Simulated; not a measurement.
# 96-atom supercell of fluorite CdF2

Aim: the perfect cell at several levels of theory (PBEsol, HSE06 and r²SCAN), as the reference that defects and stacks are counted from.

Method: density functional theory, PAW datasets, plane waves.

## (1) The system as built

96 atoms (64 F, 32 Cd); a = 10.767 Å, b = 10.767 Å, c = 10.767 Å, α = 90.00°, β = 90.00°, γ = 90.00°.

Plan of the steps: (2) PBEsol single point at the single k point (¼, ¼, ¼), on 1 × NVIDIA GB300 Max-Q with 8 threads of Arm Neoverse-V2; (3) HSE06 single point at the single k point (¼, ¼, ¼), on 1 × NVIDIA GB300 Max-Q with 8 threads of Arm Neoverse-V2; (4) r²SCAN single point at the single k point (¼, ¼, ¼), on 1 × NVIDIA GB300 Max-Q with 8 threads of Arm Neoverse-V2.

## (2) Single point with PBEsol

in.yaml reads:

```yaml
crystal:
  lattice:
    - [10.767338, 0.000000, 0.000000]
    - [0.000000, 10.767338, 0.000000]
    - [0.000000, 0.000000, 10.767338]
  atoms:
    - { symbol: F, position: [0.375000, 0.125000, 0.125000] }
    - { symbol: F, position: [0.375000, 0.125000, 0.625000] }
    - { symbol: F, position: [0.375000, 0.625000, 0.125000] }
    - { symbol: F, position: [0.375000, 0.625000, 0.625000] }
    - { symbol: F, position: [0.875000, 0.125000, 0.125000] }
    - { symbol: F, position: [0.875000, 0.125000, 0.625000] }
    - { symbol: F, position: [0.875000, 0.625000, 0.125000] }
    - { symbol: F, position: [0.875000, 0.625000, 0.625000] }
    - { symbol: F, position: [0.125000, 0.375000, 0.125000] }
    - { symbol: F, position: [0.125000, 0.375000, 0.625000] }
    - { symbol: F, position: [0.125000, 0.875000, 0.125000] }
    - { symbol: F, position: [0.125000, 0.875000, 0.625000] }
    - { symbol: F, position: [0.625000, 0.375000, 0.125000] }
    - { symbol: F, position: [0.625000, 0.375000, 0.625000] }
    - { symbol: F, position: [0.625000, 0.875000, 0.125000] }
    - { symbol: F, position: [0.625000, 0.875000, 0.625000] }
    - { symbol: F, position: [0.125000, 0.125000, 0.375000] }
    - { symbol: F, position: [0.125000, 0.125000, 0.875000] }
    - { symbol: F, position: [0.125000, 0.625000, 0.375000] }
    - { symbol: F, position: [0.125000, 0.625000, 0.875000] }
    - { symbol: F, position: [0.625000, 0.125000, 0.375000] }
    - { symbol: F, position: [0.625000, 0.125000, 0.875000] }
    - { symbol: F, position: [0.625000, 0.625000, 0.375000] }
    - { symbol: F, position: [0.625000, 0.625000, 0.875000] }
    - { symbol: F, position: [0.125000, 0.125000, 0.125000] }
    - { symbol: F, position: [0.125000, 0.125000, 0.625000] }
    - { symbol: F, position: [0.125000, 0.625000, 0.125000] }
    - { symbol: F, position: [0.125000, 0.625000, 0.625000] }
    - { symbol: F, position: [0.625000, 0.125000, 0.125000] }
    - { symbol: F, position: [0.625000, 0.125000, 0.625000] }
    - { symbol: F, position: [0.625000, 0.625000, 0.125000] }
    - { symbol: F, position: [0.625000, 0.625000, 0.625000] }
    - { symbol: F, position: [0.375000, 0.375000, 0.375000] }
    - { symbol: F, position: [0.375000, 0.375000, 0.875000] }
    - { symbol: F, position: [0.375000, 0.875000, 0.375000] }
    - { symbol: F, position: [0.375000, 0.875000, 0.875000] }
    - { symbol: F, position: [0.875000, 0.375000, 0.375000] }
    - { symbol: F, position: [0.875000, 0.375000, 0.875000] }
    - { symbol: F, position: [0.875000, 0.875000, 0.375000] }
    - { symbol: F, position: [0.875000, 0.875000, 0.875000] }
    - { symbol: F, position: [0.375000, 0.375000, 0.125000] }
    - { symbol: F, position: [0.375000, 0.375000, 0.625000] }
    - { symbol: F, position: [0.375000, 0.875000, 0.125000] }
    - { symbol: F, position: [0.375000, 0.875000, 0.625000] }
    - { symbol: F, position: [0.875000, 0.375000, 0.125000] }
    - { symbol: F, position: [0.875000, 0.375000, 0.625000] }
    - { symbol: F, position: [0.875000, 0.875000, 0.125000] }
    - { symbol: F, position: [0.875000, 0.875000, 0.625000] }
    - { symbol: F, position: [0.375000, 0.125000, 0.375000] }
    - { symbol: F, position: [0.375000, 0.125000, 0.875000] }
    - { symbol: F, position: [0.375000, 0.625000, 0.375000] }
    - { symbol: F, position: [0.375000, 0.625000, 0.875000] }
    - { symbol: F, position: [0.875000, 0.125000, 0.375000] }
    - { symbol: F, position: [0.875000, 0.125000, 0.875000] }
    - { symbol: F, position: [0.875000, 0.625000, 0.375000] }
    - { symbol: F, position: [0.875000, 0.625000, 0.875000] }
    - { symbol: F, position: [0.125000, 0.375000, 0.375000] }
    - { symbol: F, position: [0.125000, 0.375000, 0.875000] }
    - { symbol: F, position: [0.125000, 0.875000, 0.375000] }
    - { symbol: F, position: [0.125000, 0.875000, 0.875000] }
    - { symbol: F, position: [0.625000, 0.375000, 0.375000] }
    - { symbol: F, position: [0.625000, 0.375000, 0.875000] }
    - { symbol: F, position: [0.625000, 0.875000, 0.375000] }
    - { symbol: F, position: [0.625000, 0.875000, 0.875000] }
    - { symbol: Cd, position: [0.000000, 0.000000, 0.000000] }
    - { symbol: Cd, position: [0.000000, 0.000000, 0.500000] }
    - { symbol: Cd, position: [0.000000, 0.500000, 0.000000] }
    - { symbol: Cd, position: [0.000000, 0.500000, 0.500000] }
    - { symbol: Cd, position: [0.500000, 0.000000, 0.000000] }
    - { symbol: Cd, position: [0.500000, 0.000000, 0.500000] }
    - { symbol: Cd, position: [0.500000, 0.500000, 0.000000] }
    - { symbol: Cd, position: [0.500000, 0.500000, 0.500000] }
    - { symbol: Cd, position: [0.250000, 0.250000, 0.000000] }
    - { symbol: Cd, position: [0.250000, 0.250000, 0.500000] }
    - { symbol: Cd, position: [0.250000, 0.750000, 0.000000] }
    - { symbol: Cd, position: [0.250000, 0.750000, 0.500000] }
    - { symbol: Cd, position: [0.750000, 0.250000, 0.000000] }
    - { symbol: Cd, position: [0.750000, 0.250000, 0.500000] }
    - { symbol: Cd, position: [0.750000, 0.750000, 0.000000] }
    - { symbol: Cd, position: [0.750000, 0.750000, 0.500000] }
    - { symbol: Cd, position: [0.250000, 0.000000, 0.250000] }
    - { symbol: Cd, position: [0.250000, 0.000000, 0.750000] }
    - { symbol: Cd, position: [0.250000, 0.500000, 0.250000] }
    - { symbol: Cd, position: [0.250000, 0.500000, 0.750000] }
    - { symbol: Cd, position: [0.750000, 0.000000, 0.250000] }
    - { symbol: Cd, position: [0.750000, 0.000000, 0.750000] }
    - { symbol: Cd, position: [0.750000, 0.500000, 0.250000] }
    - { symbol: Cd, position: [0.750000, 0.500000, 0.750000] }
    - { symbol: Cd, position: [0.000000, 0.250000, 0.250000] }
    - { symbol: Cd, position: [0.000000, 0.250000, 0.750000] }
    - { symbol: Cd, position: [0.000000, 0.750000, 0.250000] }
    - { symbol: Cd, position: [0.000000, 0.750000, 0.750000] }
    - { symbol: Cd, position: [0.500000, 0.250000, 0.250000] }
    - { symbol: Cd, position: [0.500000, 0.250000, 0.750000] }
    - { symbol: Cd, position: [0.500000, 0.750000, 0.250000] }
    - { symbol: Cd, position: [0.500000, 0.750000, 0.750000] }
  symmetry: { detect: false }
kpoints:
  mp_grid: { grid: [1, 1, 1], shift: [0.25, 0.25, 0.25] }
hamiltonian:
  xc: pbesol
scf:
  occupations: { method: fermi_dirac, width: 0.01 }
output:
  forces: true
  eigenvalues: true
  stress: true
  populations: true
  eigenstates: { kpoints: [[0.25, 0.25, 0.25]], e_range: [-6.0, 6.0], localisation: true }
```

The run is started by

```console
> dft run in.yaml --threads 8 --pin off --max-ram 118750MiB --runs-dir r --events-out ev --progress --plain --backend cuda --devices 0,
```

The log of this run was not kept. Its report gave:

```tsv
item	value
plane waves	24303
k points	1
bands	653
electrons	1088
SCF iterations	9
free energy (eV)	-313147.6427
E at zero smearing (eV)	-313147.6427
Fermi energy (eV)	8.082
largest force (eV/Å)	0.001 on atom 1
pressure (GPa)	0.01
```

It took 17 s on 1 × NVIDIA GB300 Max-Q with 8 threads of Arm Neoverse-V2, shared host; peak host memory 3.1 GiB.

At the single k point (¼, ¼, ¼) the filled levels end at 6.262 eV and the empty ones begin at 9.884 eV, a spacing of 3.62 eV.

The states next to the gap (eigenstates.tsv), from the top filled level:

```tsv
level (eV)	spin	filling	atoms sharing it	main element	its share	largest atom
-0.05	both	2.00	64.8	F	0.87	–
0.00	both	2.00	61.0	F	0.87	–
0.00	both	2.00	62.0	F	0.87	–
0.00	both	2.00	64.2	F	0.87	–
0.00	both	2.00	64.5	F	0.87	–
0.00	both	2.00	65.3	F	0.87	–
0.00	both	2.00	61.2	F	0.87	–
3.62	both	0.00	93.2	F	0.58	–
```

## (3) HSE06 on the same atoms

Changes to in.yaml since step 2:

```diff
@@ -106,3 +106,3 @@
 hamiltonian:
-  xc: pbesol
+  xc: hse06
 scf:
@@ -112,3 +112,2 @@
   eigenvalues: true
-  stress: true
   populations: true
```

The run is started by

```console
> dft run in.yaml --threads 8 --pin off --max-ram 118750MiB --runs-dir r --events-out ev --progress --plain --backend cuda --devices 0,
```

From the report of the run (the log itself wasn't saved):

```tsv
item	value
plane waves	24303
k points	1
bands	653
electrons	1088
SCF iterations	14
outer exchange loops	2
free energy (eV)	-316018.6685
E at zero smearing (eV)	-316018.6685
Fermi energy (eV)	7.776
largest force (eV/Å)	0.000 on atom 1
```

It took 83 s on 1 × NVIDIA GB300 Max-Q with 8 threads of Arm Neoverse-V2, shared host; peak host memory 5 GiB.

Top filled level 4.834 eV, lowest empty level 10.701 eV: 5.87 eV apart at the single k point (¼, ¼, ¼).

Frontier states and how far they spread:

```tsv
level (eV)	spin	filling	atoms sharing it	main element	its share	largest atom
-0.05	both	2.00	64.1	F	0.88	–
0.00	both	2.00	62.5	F	0.88	–
0.00	both	2.00	62.8	F	0.88	–
0.00	both	2.00	63.0	F	0.88	–
0.00	both	2.00	65.4	F	0.88	–
0.00	both	2.00	65.4	F	0.88	–
0.00	both	2.00	61.6	F	0.88	–
5.87	both	0.00	92.8	F	0.58	–
```

## (4) r²SCAN single point

Changes to in.yaml since step 3:

```diff
@@ -106,3 +106,3 @@
 hamiltonian:
-  xc: hse06
+  xc: r2scan
 scf:
```

The run is started by

```console
> dft run in.yaml --threads 8 --pin off --max-ram 118750MiB --runs-dir r --events-out ev --progress --plain --backend cuda --devices 0,
```

Only the run's report was kept, not its log:

```tsv
item	value
plane waves	31559
k points	1
bands	653
electrons	1088
SCF iterations	8
free energy (eV)	-316460.0966
E at zero smearing (eV)	-316460.0966
Fermi energy (eV)	8.060
largest force (eV/Å)	0.001 on atom 1
```

Run time: 22 s. Hardware: 1 × NVIDIA GB300 Max-Q with 8 threads of Arm Neoverse-V2, shared host; peak host memory 4.6 GiB.

Spacing of the frontier levels at the single k point (¼, ¼, ¼): 4.45 eV (5.826 to 10.276 eV).

Frontier states and how far they spread:

```tsv
level (eV)	spin	filling	atoms sharing it	main element	its share	largest atom
-0.05	both	2.00	62.8	F	0.87	–
0.00	both	2.00	61.5	F	0.87	–
0.00	both	2.00	62.2	F	0.87	–
0.00	both	2.00	66.0	F	0.87	–
0.00	both	2.00	70.6	F	0.87	–
0.00	both	2.00	71.0	F	0.87	–
0.00	both	2.00	61.1	F	0.87	–
4.45	both	0.00	93.0	F	0.58	–
```

## (5) Outcome

| level | time | top filled to lowest empty (eV) | energy (eV/atom) | pressure (GPa) |
| --- | --- | --- | --- | --- |
| PBEsol | 17 s (GPU) | 3.62 | -3261.9546 | 0.01 |
| HSE06 | 83 s (GPU) | 5.87 | -3291.8611 | - |
| r²SCAN | 22 s (GPU) | 4.45 | -3296.4593 | - |

**What this shows.** At the same k points, PBEsol gives a spacing 2.25 eV smaller and r²SCAN gives a spacing 1.42 eV smaller than the 5.87 eV of HSE06. The price of HSE06 is about 5 times the time of PBEsol here. With one k point the spacing samples only the states that fold onto it, so it can exceed the gap over the zone.
